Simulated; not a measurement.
# Sb2Au: one candidate structure

Where does Sb2Au go from the start given, ThCu2 type (P6/mmm, No. 191)?

Program: an electronic-structure code. Level of theory: DFT PBE, scalar-relativistic, plane waves, PAW. These are calculated values, not measurements.

## 1. The structure to begin with

The structure is hexagonal, space group P6/mmm (No. 191). The conventional cell has a = 4.738 Å, b = 4.738 Å, c = 3.741 Å, α = 90.00°, β = 90.00°, γ = 120.00°. Sb (site symmetry -6m2) has 3 Sb at 2.74 Å as nearest neighbours. Around Au (site symmetry 6/mmm) lie 12 Sb at 3.31 Å and 2 Au at 3.74 Å.

As a file:

```cif
data_structure
_symmetry_space_group_name_H-M 'P 1'
_symmetry_Int_Tables_number 1
_cell_length_a 4.7384
_cell_length_b 4.7384
_cell_length_c 3.7408
_cell_angle_alpha 90.000
_cell_angle_beta 90.000
_cell_angle_gamma 120.000
_cell_volume 72.74
loop_
_atom_site_label
_atom_site_type_symbol
_atom_site_fract_x
_atom_site_fract_y
_atom_site_fract_z
_atom_site_occupancy
Sb1 Sb 0.33333 0.66667 0.50000 1
Sb2 Sb 0.66667 0.33333 0.50000 1
Au1 Au 0.00000 0.00000 0.00000 1
```

## 2. A first look at the start

Input file input.yaml:

```yaml
crystal:
  lattice:
    - [4.7383988355, 0.0, 0.0]
    - [-2.3691994177, 4.1035737648, 0.0]
    - [0.0, 0.0, 3.7408415619]
  atoms:
    - { symbol: Sb, position: [0.3333333333, 0.6666666667, 0.5] }
    - { symbol: Sb, position: [0.6666666667, 0.3333333333, 0.5] }
    - { symbol: Au, position: [0.0, 0.0, 0.0] }
basis:
  ecutwfc: 420
kpoints:
  mp_grid: { grid: [6, 6, 6] }
hamiltonian:
  xc: pbe
scf:
  occupations: { method: gaussian, width: 0.1 }
  lower_state_search: "off"
output:
  forces: true
  stress: true
  eigenvalues: true
```

On the command line:

```console
$ dft run input.yaml --threads 1 --pin off --max-ram 2560MiB --backend cpu --events-out ev --progress --plain --runs-dir out
```

Output (excerpt; [...] marks lines left out):

```text
[...]
SCF converged after 7 iterations
Free energy (F): -26116.612190 eV
[...]
E sigma→0 (E₀):  -26116.607190 eV
Entropy (-TS):   -0.010001 eV (-3.334 meV/atom)
Fermi energy:    13.254196 eV
[...]
--- Forces (eV/Å), atoms counted from 1 ---
  atom   1  Sb     0.00000000     0.00000000     0.00000000
  atom   2  Sb    -0.00000000    -0.00000000     0.00000000
  atom   3  Au    -0.00000000    -0.00000000     0.00000000
[...]
--- Stress (GPa, compression-positive) ---
       13.977346       0.000000       0.000000
        0.000000      13.977346       0.000000
        0.000000       0.000000      -1.645193
  P = ⅓ Tr σ = 8.7698 GPa (87.698 kbar)
--- Band table (eV; the first three rows and the last of 28) ---
[...]
```

Wall time 3.4 s (1 thread of Arm Neoverse V1, shared host); peak memory 0.35 GiB.

Read-out: pressure 8.8 GPa, largest force 0.00 eV/Å, gap on this mesh none (metal). With stress or forces this large, a rough relaxation on a coarse mesh goes ahead of the careful one.

## 3. Rough relaxation on the coarse mesh

Changes to input.yaml since step 2:

```diff
@@ -12,3 +12,3 @@
 kpoints:
-  mp_grid: { grid: [6, 6, 6] }
+  mp_grid: { grid: [6, 6, 4] }
 hamiltonian:
@@ -22 +22,6 @@
   eigenvalues: true
+relax:
+  adjacent_minimum: "off"
+  f_tol: 0.04
+  max_steps: 70
+  cell: { stress_tol: 0.4 }
```

On the command line:

```console
$ dft run input.yaml --threads 1 --pin off --max-ram 2560MiB --backend cpu --events-out ev --progress --plain --runs-dir out
```

Output:

```text
Warning: RAYON_NUM_THREADS=1 ignored (pool sized by the plan → 1); use --threads N
Engine: dft, aarch64-unknown-linux-gnu
Pseudopotentials: kind: paw
Pseudopotential: Sb, paw, valence charge 15, recommended cutoff 420 eV (normal), Sb.paw
Pseudopotential: Au, paw, valence charge 19, recommended cutoff 420 eV (normal), Au.paw
Functional definition: PBE
  parameter kappa = 0.804
  parameter beta = 0.06672455060314922
  exchange = pbe_x(kappa = kappa, mu = beta*pi^2/3)
  correlation = pbe_c(beta = beta)
Crystal: 3 atoms, lattice volume = 72.738 Å³
Basis set: ecut = 420 eV, 1387 PW (Γ), exchange–correlation on 64×64×54 points (8 copies of the dense FFT grid, shifted against one another)
Bands: 30, of which v1, the nominal top of the filled ones, is band 25 counted from 1 (24 counted from 0)
Symmetry: 24 space group operations
Space group: P6/mmm (ITA 191), of the structure as read, at distance tolerance 4.2e-5 Å
k-points: 21 of 144
Non-local potential: Sb, projectors of the file, l = 0: 2, l = 1: 2, l = 2: 2, l = 3: 2
Non-local potential: Au, projectors of the file, l = 0: 3, l = 1: 2, l = 2: 2, l = 3: 1
PAW form: soft (Blöchl's): semilocal exchange-correlation on the pseudo side does not see the compensation charge
PAW one-centre angular grid: Sb, 590 points (default); XC on 64 Gauss nodes
PAW one-centre angular grid: Au, 590 points (default); XC on 64 Gauss nodes
Initial density: superposition of atomic densities (neutral atoms: chi_scale 0, normalization atom), corrected by the library's trained network
Initial wavefunctions: pseudopotential atomic-orbital guess
Functional: x = pbe(κ = 0.804, μ = 0.2195149727645171), c = pbe(β = 0.06672455060314922)
SCF iter   1: F=—  HF=-26116.631357 eV  |F-HF|=—  |Δ(HF+E_count)|=         —  Δρ=3.03e-3  dr2=5.30e-3  ethr=1.77e-3  ⟨swp⟩=7.3  Hψ=2870  notcnv=0
preconditioner: auto → Kerker (q_TF=auto, 2.554 Å⁻¹)  [metal: Δε(μ)=0.144 eV  Ē_g=8.254 eV  σ=0.100 eV  W_gap=0.50  n_scr=20 (ndim 8)  ℏωp=20.0 eV  f_vac=0.000  D(μ)=3.91/eV (n_scr^D=32)]
SCF iter   2: F=—  HF=-26116.631294 eV  |F-HF|=—  |Δ(HF+E_count)|=   6.23e-5  Δρ=1.87e-3  dr2=2.68e-3  ethr=1.08e-5  ⟨swp⟩=1.7  Hψ=856  notcnv=0
SCF iter   3: F=—  HF=-26116.631081 eV  |F-HF|=—  |Δ(HF+E_count)|=   2.14e-4  Δρ=3.26e-4  dr2=7.19e-5  ethr=5.47e-6  ⟨swp⟩=2.0  Hψ=808  notcnv=0
SCF iter   4: F=—  HF=-26116.631078 eV  |F-HF|=—  |Δ(HF+E_count)|=   2.97e-6  Δρ=1.43e-4  dr2=1.05e-5  ethr=1.47e-7  ⟨swp⟩=2.2  Hψ=900  notcnv=0
SCF iter   5: F=—  HF=-26116.631081 eV  |F-HF|=—  |Δ(HF+E_count)|=   3.69e-6  Δρ=2.74e-5  dr2=9.36e-7  ethr=2.14e-8  ⟨swp⟩=2.0  Hψ=839  notcnv=0
SCF iter   6: F=—  HF=-26116.631081 eV  |F-HF|=—  |Δ(HF+E_count)|=   3.51e-8  Δρ=1.06e-5  dr2=1.37e-7  ethr=1.91e-9  ⟨swp⟩=2.7  Hψ=1019  notcnv=0
SCF iter   7: F=-26116.631081 eV  HF=-26116.631081 eV  |F-HF|=8.77e-10  |Δ(HF+E_count)|=   9.40e-9  Δρ=2.52e-6  dr2=7.60e-9  ethr=2.04e-10  ⟨swp⟩=8.0  Hψ=2606  notcnv=0
SCF 1 converged in 7 iterations: F = -26116.631081 eV  dr2 = 7.60e-9
relax step   1: F+E_penalty+E_count = -26116.63108141 eV  Δ(F+E_penalty+E_count) = +0.000e0 eV  max|allowed force component| = 1.480e-16 eV/Å  Δτ_max = 0.0000 Å  P = +8.442 GPa  Ω = 72.738 Å³  (7 SCF iters, dr2 threshold 1.00e-7 eV, accepted)
Crystal: 3 atoms, lattice volume = 78.637 Å³
Basis set: ecut = 420 eV, 1543 PW (Γ), exchange–correlation on 64×64×54 points (8 copies of the dense FFT grid, shifted against one another)
Initial density: handed on by an earlier stage of this run
Initial wavefunctions: those handed on with the density
iter 1 solved again at ethr=2.17e-4 eV; its pass at ethr=3.10e-3 eV (dr2=1.06e-1 eV) is discarded
SCF iter   1: F=—  HF=-26117.062419 eV  |F-HF|=—  |Δ(HF+E_count)|=         —  Δρ=8.17e-3  dr2=1.08e-1  ethr=2.17e-4  ⟨swp⟩=1.0  Hψ=3737  notcnv=0
preconditioner: auto → Kerker (q_TF=auto, 2.521 Å⁻¹)  [metal: Δε(μ)=0.025 eV  Ē_g=7.880 eV  σ=0.100 eV  W_gap=0.14  n_scr=20 (ndim 8)  ℏωp=19.2 eV  f_vac=0.000  D(μ)=3.60/eV (n_scr^D=26)]
SCF iter   2: F=—  HF=-26117.042053 eV  |F-HF|=—  |Δ(HF+E_count)|=   2.04e-2  Δρ=3.35e-3  dr2=1.63e-2  ethr=2.17e-4  ⟨swp⟩=2.0  Hψ=720  notcnv=0
SCF iter   3: F=—  HF=-26117.038980 eV  |F-HF|=—  |Δ(HF+E_count)|=   3.07e-3  Δρ=1.33e-3  dr2=1.82e-3  ethr=3.33e-5  ⟨swp⟩=1.5  Hψ=754  notcnv=0
SCF iter   4: F=—  HF=-26117.038744 eV  |F-HF|=—  |Δ(HF+E_count)|=   2.36e-4  Δρ=2.61e-4  dr2=7.51e-5  ethr=3.71e-6  ⟨swp⟩=2.1  Hψ=1173  notcnv=0
SCF iter   5: F=—  HF=-26117.038734 eV  |F-HF|=—  |Δ(HF+E_count)|=   9.59e-6  Δρ=1.12e-4  dr2=1.05e-5  ethr=1.53e-7  ⟨swp⟩=2.0  Hψ=827  notcnv=0
SCF iter   6: F=—  HF=-26117.038734 eV  |F-HF|=—  |Δ(HF+E_count)|=   2.80e-7  Δρ=2.74e-5  dr2=9.22e-7  ethr=2.13e-8  ⟨swp⟩=2.0  Hψ=1101  notcnv=0
SCF iter   7: F=-26117.038734 eV  HF=-26117.038734 eV  |F-HF|=4.40e-8  |Δ(HF+E_count)|=   1.34e-7  Δρ=7.33e-6  dr2=6.16e-8  ethr=6.12e-10  ⟨swp⟩=8.4  Hψ=2833  notcnv=0
SCF 2 converged in 7 iterations: F = -26117.038734 eV  dr2 = 6.16e-8
relax step   2: F+E_penalty+E_count = -26117.03873397 eV  Δ(F+E_penalty+E_count) = -4.077e-1 eV  max|allowed force component| = 2.961e-16 eV/Å  Δτ_max = 0.0000 Å  P = +0.419 GPa  Ω = 78.637 Å³  energy of the carried Pulay correction = -1.722e-3 eV  (7 SCF iters, dr2 threshold 3.00e-7 eV, accepted)
Crystal: 3 atoms, lattice volume = 77.809 Å³
Basis set: ecut = 420 eV, 1553 PW (Γ), exchange–correlation on 64×64×54 points (8 copies of the dense FFT grid, shifted against one another)
iter 1 solved again at ethr=3.44e-5 eV; its pass at ethr=3.10e-3 eV (dr2=1.69e-2 eV) is discarded
SCF iter   1: F=—  HF=-26117.232406 eV  |F-HF|=—  |Δ(HF+E_count)|=         —  Δρ=3.52e-3  dr2=1.68e-2  ethr=3.44e-5  ⟨swp⟩=1.7  Hψ=3557  notcnv=0
preconditioner: auto → Kerker (q_TF=auto, 2.526 Å⁻¹)  [metal: Δε(μ)=0.079 eV  Ē_g=7.740 eV  σ=0.100 eV  W_gap=0.39  n_scr=26 (ndim 8)  ℏωp=19.3 eV  f_vac=0.000  D(μ)=3.26/eV (n_scr^D=26)]
SCF iter   2: F=—  HF=-26117.229815 eV  |F-HF|=—  |Δ(HF+E_count)|=   2.59e-3  Δρ=2.14e-3  dr2=6.43e-3  ethr=3.43e-5  ⟨swp⟩=1.0  Hψ=630  notcnv=0
SCF iter   3: F=—  HF=-26117.228300 eV  |F-HF|=—  |Δ(HF+E_count)|=   1.51e-3  Δρ=3.09e-4  dr2=1.01e-4  ethr=1.31e-5  ⟨swp⟩=2.0  Hψ=818  notcnv=0
SCF iter   4: F=—  HF=-26117.228288 eV  |F-HF|=—  |Δ(HF+E_count)|=   1.16e-5  Δρ=1.45e-4  dr2=1.60e-5  ethr=2.06e-7  ⟨swp⟩=2.2  Hψ=848  notcnv=0
SCF iter   5: F=—  HF=-26117.228291 eV  |F-HF|=—  |Δ(HF+E_count)|=   2.98e-6  Δρ=4.00e-5  dr2=1.94e-6  ethr=3.27e-8  ⟨swp⟩=2.0  Hψ=822  notcnv=0
SCF iter   6: F=-26117.228291 eV  HF=-26117.228291 eV  |F-HF|=3.69e-8  |Δ(HF+E_count)|=   1.21e-7  Δρ=1.21e-5  dr2=1.47e-7  ethr=6.12e-10  ⟨swp⟩=7.0  Hψ=2731  notcnv=0
SCF 3 converged in 6 iterations: F = -26117.228291 eV  dr2 = 1.47e-7
relax step   3: F+E_penalty+E_count = -26117.22829106 eV  Δ(F+E_penalty+E_count) = -1.896e-1 eV  max|allowed force component| = 1.357e-16 eV/Å  Δτ_max = 0.0000 Å  P = -0.716 GPa  Ω = 77.809 Å³  energy of the carried Pulay correction = -1.505e-3 eV  (6 SCF iters, dr2 threshold 3.00e-7 eV, accepted)
Crystal: 3 atoms, lattice volume = 75.614 Å³
Basis set: ecut = 420 eV, 1457 PW (Γ), exchange–correlation on 64×64×54 points (8 copies of the dense FFT grid, shifted against one another)
iter 1 solved again at ethr=6.51e-5 eV; its pass at ethr=3.10e-3 eV (dr2=3.19e-2 eV) is discarded
SCF iter   1: F=—  HF=-26117.322515 eV  |F-HF|=—  |Δ(HF+E_count)|=         —  Δρ=4.50e-3  dr2=3.10e-2  ethr=6.51e-5  ⟨swp⟩=1.8  Hψ=3520  notcnv=0
preconditioner: auto → Kerker (q_TF=auto, 2.538 Å⁻¹)  [metal: Δε(μ)=0.027 eV  Ē_g=7.868 eV  σ=0.100 eV  W_gap=0.15  n_scr=26 (ndim 8)  ℏωp=19.6 eV  f_vac=0.000  D(μ)=3.85/eV (n_scr^D=32)]
SCF iter   2: F=—  HF=-26117.316825 eV  |F-HF|=—  |Δ(HF+E_count)|=   5.69e-3  Δρ=2.13e-3  dr2=6.79e-3  ethr=6.34e-5  ⟨swp⟩=1.5  Hψ=653  notcnv=0
SCF iter   3: F=—  HF=-26117.315422 eV  |F-HF|=—  |Δ(HF+E_count)|=   1.40e-3  Δρ=6.94e-4  dr2=6.32e-4  ethr=1.38e-5  ⟨swp⟩=2.0  Hψ=717  notcnv=0
SCF iter   4: F=—  HF=-26117.315294 eV  |F-HF|=—  |Δ(HF+E_count)|=   1.28e-4  Δρ=1.19e-4  dr2=1.82e-5  ethr=1.29e-6  ⟨swp⟩=2.0  Hψ=835  notcnv=0
SCF iter   5: F=—  HF=-26117.315301 eV  |F-HF|=—  |Δ(HF+E_count)|=   6.96e-6  Δρ=3.23e-5  dr2=1.08e-6  ethr=3.71e-8  ⟨swp⟩=2.0  Hψ=817  notcnv=0
SCF iter   6: F=-26117.315301 eV  HF=-26117.315301 eV  |F-HF|=3.24e-8  |Δ(HF+E_count)|=   1.77e-8  Δρ=9.96e-6  dr2=8.92e-8  ethr=6.12e-10  ⟨swp⟩=7.1  Hψ=2950  notcnv=0
SCF 4 converged in 6 iterations: F = -26117.315301 eV  dr2 = 8.92e-8
relax step   4: F+E_penalty+E_count = -26117.31530073 eV  Δ(F+E_penalty+E_count) = -8.701e-2 eV  max|allowed force component| = 2.220e-16 eV/Å  Δτ_max = 0.0000 Å  P = +0.144 GPa  Ω = 75.614 Å³  energy of the carried Pulay correction = -8.900e-4 eV  (6 SCF iters, dr2 threshold 3.00e-7 eV, accepted)
Crystal: 3 atoms, lattice volume = 75.505 Å³
Basis set: ecut = 420 eV, 1481 PW (Γ), exchange–correlation on 64×64×54 points (8 copies of the dense FFT grid, shifted against one another)
iter 1 solved again at ethr=1.45e-6 eV; its pass at ethr=3.10e-3 eV (dr2=7.10e-4 eV) is discarded
SCF iter   1: F=—  HF=-26117.323674 eV  |F-HF|=—  |Δ(HF+E_count)|=         —  Δρ=1.15e-3  dr2=6.51e-4  ethr=1.45e-6  ⟨swp⟩=1.6  Hψ=3729  notcnv=0
preconditioner: auto → Kerker (q_TF=auto, 2.539 Å⁻¹)  [metal: Δε(μ)=0.033 eV  Ē_g=7.906 eV  σ=0.100 eV  W_gap=0.18  n_scr=26 (ndim 8)  ℏωp=19.6 eV  f_vac=0.000  D(μ)=4.14/eV (n_scr^D=44)]
SCF iter   2: F=—  HF=-26117.323575 eV  |F-HF|=—  |Δ(HF+E_count)|=   9.91e-5  Δρ=6.44e-4  dr2=2.39e-4  ethr=1.33e-6  ⟨swp⟩=1.1  Hψ=633  notcnv=0
SCF iter   3: F=—  HF=-26117.323528 eV  |F-HF|=—  |Δ(HF+E_count)|=   4.68e-5  Δρ=1.15e-4  dr2=1.61e-5  ethr=4.87e-7  ⟨swp⟩=2.1  Hψ=1006  notcnv=0
SCF iter   4: F=—  HF=-26117.323528 eV  |F-HF|=—  |Δ(HF+E_count)|=   3.33e-7  Δρ=4.07e-5  dr2=2.97e-6  ethr=3.29e-8  ⟨swp⟩=2.1  Hψ=869  notcnv=0
SCF iter   5: F=-26117.323527 eV  HF=-26117.323527 eV  |F-HF|=3.00e-8  |Δ(HF+E_count)|=   3.68e-7  Δρ=9.95e-6  dr2=1.03e-7  ethr=6.12e-10  ⟨swp⟩=3.9  Hψ=2651  notcnv=0
SCF 5 converged in 5 iterations: F = -26117.323527 eV  dr2 = 1.03e-7
relax step   5: F+E_penalty+E_count = -26117.32352744 eV  Δ(F+E_penalty+E_count) = -8.227e-3 eV  max|allowed force component| = 1.542e-16 eV/Å  Δτ_max = 0.0000 Å  P = -0.017 GPa  Ω = 75.505 Å³  energy of the carried Pulay correction = -8.629e-4 eV  (5 SCF iters, dr2 threshold 3.00e-7 eV, accepted)
Basis set: ecut = 420 eV, 1481 PW (Γ), exchange–correlation on 72×72×48 points (8 copies of the dense FFT grid, shifted against one another)
Initial wavefunctions: pseudopotential atomic-orbital guess (no wavefunctions were taken with the density)
iter 1 solved again at ethr=1.27e-7 eV; its pass at ethr=3.10e-3 eV (dr2=6.20e-5 eV) is discarded
SCF iter   1: F=—  HF=-26117.319474 eV  |F-HF|=—  |Δ(HF+E_count)|=         —  Δρ=1.19e-3  dr2=2.86e-5  ethr=1.27e-7  ⟨swp⟩=3.0  Hψ=4292  notcnv=0
preconditioner: auto → Kerker (q_TF=auto, 2.539 Å⁻¹)  [metal: Δε(μ)=0.033 eV  Ē_g=7.906 eV  σ=0.100 eV  W_gap=0.19  n_scr=26 (ndim 8)  ℏωp=19.6 eV  f_vac=0.000  D(μ)=4.16/eV (n_scr^D=44)]
SCF iter   2: F=—  HF=-26117.324165 eV  |F-HF|=—  |Δ(HF+E_count)|=   4.69e-3  Δρ=6.05e-4  dr2=7.11e-6  ethr=5.84e-8  ⟨swp⟩=2.0  Hψ=834  notcnv=0
SCF iter   3: F=—  HF=-26117.325729 eV  |F-HF|=—  |Δ(HF+E_count)|=   1.56e-3  Δρ=2.07e-5  dr2=1.04e-7  ethr=1.45e-8  ⟨swp⟩=2.0  Hψ=837  notcnv=0
SCF iter   4: F=—  HF=-26117.325725 eV  |F-HF|=—  |Δ(HF+E_count)|=   3.93e-6  Δρ=3.01e-6  dr2=3.98e-9  ethr=2.12e-10  ⟨swp⟩=2.0  Hψ=1143  notcnv=0
SCF iter   5: F=-26117.325725 eV  HF=-26117.325725 eV  |F-HF|=3.20e-10  |Δ(HF+E_count)|=   5.14e-9  Δρ=1.10e-6  dr2=9.58e-10  ethr=3.92e-12  ⟨swp⟩=5.6  Hψ=2335  notcnv=0
SCF 6 converged in 5 iterations: F = -26117.325725 eV  dr2 = 9.58e-10
relax step   6: F+E_penalty+E_count = -26117.32572479 eV  Δ(F+E_penalty+E_count) = -2.197e-3 eV  max|allowed force component| = 1.665e-16 eV/Å  Δτ_max = 0.0000 Å  P = +0.040 GPa  Ω = 75.505 Å³  stress off target by 3.34e-1 GPa  SCF on the basis re-selected at this cell (its energy is not comparable with the rows above)  (5 SCF iters)
basis re-selected at this cell: Δ(F+E_penalty+E_count) = -2.197e-3 eV, ΔP = +0.058 GPa vs the last step (what re-selecting the basis moved, of the pressure what is left beyond the Pulay correction that the steps carried, after the strain that the cell walked since its last selection, with what the two solves' SCF thresholds leave and, on support functions, any second-order correction that the steps lacked; it is no measure of the basis error at this ecutwfc). The dense FFT grid was sized anew with the basis: this SCF ran on 36×36×24 points, the steps before it on 32×32×27, so part of this shift can come from that change (see relax.cell in the input reference). This SCF's stress stands 3.34e-1 GPa from its target on what of the cell is left free (relax.cell.stress_tol is 4.00e-1 GPa) and its largest allowed force component is 1.67e-16 eV/Å (relax.f_tol is 4.00e-2 eV/Å): within both
SCF converged after 5 iterations
Free energy (F): -26117.325725 eV
Harris-Foulkes:  -26117.325725 eV  (|F-HF|=3.20e-10)
Internal energy: -26117.304935 eV  (E = F + TS)
E sigma→0 (E₀):  -26117.315330 eV
Entropy (-TS):   -0.020790 eV (-6.930 meV/atom)
Fermi energy:    12.575674 eV
--- Per-component energies (eV) ---
  E_band       = -608.057345
  E_kinetic    = 1018.161230
  E_local      = -5116.106736  (includes V_loc(G=0)·N_el)
  E_nonlocal   = 797.614709
  E_hartree    = 2254.038620
  E_xc         = -504.269359
  E_vxc        = -466.695617  (∫ρ·V_xc dr)
  E_paw        = -18856.511283  (= ΣΔE_a)
  E_vpaw       = -1349.111063  (= ΣTr[D̂ρ^β])
  E_aug_tail   = 0.001416  (compensation charges beyond the density's cutoff)
  E_ewald      = -5710.233533
  E_smearing   = -0.020790  (= −TS)
  E_closure    = -0.000000  (closes the sum)
  Σ components = -26117.325725   (vs F -26117.325725, Δ=0.00e0)
--- Forces (eV/Å), atoms counted from 1 ---
  atom   1  Sb    -0.00000000    -0.00000000     0.00000000
  atom   2  Sb     0.00000000     0.00000000    -0.00000000
  atom   3  Au    -0.00000000     0.00000000     0.00000000
  max |Σ_I F_I| component: 1.85e-17 eV/Å
--- Stress (GPa, compression-positive) ---
        0.227218       0.000000      -0.000000
        0.000000       0.227218       0.000000
       -0.000000       0.000000      -0.333904
  P = ⅓ Tr σ = 0.0402 GPa (0.402 kbar)
--- Band table (eV; the first three rows and the last of 21) ---
  k-point 0: bands = ["-92.2881", "-43.7471", "-43.7471", "-43.7159", "-16.7521", "-16.7366", "-16.7366", "-16.6667", "-16.6667", "-16.6584", "-16.6584", "-16.6577", "-16.6200", "-16.6200", "0.2370", "5.2242", "7.5808", "7.5808", "8.1849", "9.5470", "9.5470", "10.8821", "10.8821", "11.3479", "11.4858", "11.4858", "14.5787", "18.5378", "19.3721", "22.8945"]
  k-point 1: bands = ["-92.2879", "-43.7462", "-43.7462", "-43.7282", "-16.7351", "-16.7351", "-16.7055", "-16.6825", "-16.6825", "-16.6572", "-16.6572", "-16.6328", "-16.6328", "-16.6085", "1.0130", "6.0025", "8.1625", "8.1625", "8.6152", "8.8173", "8.8173", "9.9990", "10.7624", "10.7624", "12.8056", "12.9920", "12.9920", "14.3933", "19.7965", "19.7965"]
  k-point 2: bands = ["-92.2876", "-43.7452", "-43.7452", "-43.7405", "-16.7337", "-16.7337", "-16.6983", "-16.6983", "-16.6588", "-16.6558", "-16.6558", "-16.6456", "-16.6456", "-16.5589", "2.3253", "6.3693", "7.4055", "8.3645", "8.3645", "9.0350", "9.0350", "10.4080", "10.4080", "10.4821", "11.1541", "15.0794", "15.5346", "15.5346", "15.5399", "16.8250"]
  k-point 20: bands = ["-92.2876", "-43.7452", "-43.7452", "-43.7405", "-16.7874", "-16.7205", "-16.7205", "-16.7046", "-16.6721", "-16.6721", "-16.6396", "-16.5999", "-16.5825", "-16.5825", "3.8787", "3.8787", "8.1399", "8.1399", "8.6756", "9.0038", "9.0038", "9.3247", "9.8237", "9.8237", "12.0989", "14.4262", "14.4262", "15.9399", "18.1218", "18.1218"]
--- Relaxed structure (5 steps of the walk, 5 accepted, 1 SCFs on fresh bases) ---
  F+E_penalty+E_count = -26117.32572479 eV   max|allowed force component| = 1.665e-16 eV/Å   (the final SCF, on the basis selected at the relaxed cell)
  cell:  # Å, volume = 75.5047 Å³
    - [5.170266306982805, -3.149852634944237e-11, 0.0]
    - [-2.585133153464124, 4.477581966193611, 0.0]
    - [0.0, 0.0, 3.261502770708068]
  atoms:
    - { symbol: Sb, position: [0.33333333333333326, 0.6666666666666665, 0.5] }
    - { symbol: Sb, position: [0.6666666666666665, 0.33333333333333326, 0.5] }
    - { symbol: Au, position: [9.351666007034424e-35, 1.8251719088730676e-34, 0.0] }
```

It took 18 s on 1 thread of Arm Neoverse V1, shared host; peak memory 0.36 GiB.

Relaxation path:

| step | E - E(step 1) (eV/cell) | largest force component (eV/Å) | pressure (GPa) | volume (Å³) |
| --- | --- | --- | --- | --- |
| 1 | 0.0000 | 0.0000 | 8.44 | 72.74 |
| 2 | -0.4077 | 0.0000 | 0.42 | 78.64 |
| 3 | -0.5972 | 0.0000 | -0.72 | 77.81 |
| 4 | -0.6842 | 0.0000 | 0.14 | 75.61 |
| 5 | -0.6924 | 0.0000 | -0.02 | 75.50 |
| 6 | -0.6946 | 0.0000 | 0.04 | 75.50 |

Step 1 is the start. Step 6 repeats the geometry before it on a plane-wave basis chosen anew for that cell, so its energy need not be comparable with the rows above.

|  | before | after | change |
| --- | --- | --- | --- |
| a (Å) | 4.738 | 5.170 | +9.1 % |
| b (Å) | 4.738 | 5.170 | +9.1 % |
| c (Å) | 3.741 | 3.262 | -12.8 % |
| volume (Å³/atom) | 24.25 | 25.17 | +3.8 % |
| shortest distance (Å) | 2.736 | 2.985 | +9.1 % |
| space group (0.01 Å) | P6/mmm | P6/mmm | same |

Forces and stress were held to the start's 24 operations: a distortion of lower symmetry was not tested.

(Part 1 of 3 ends here.)
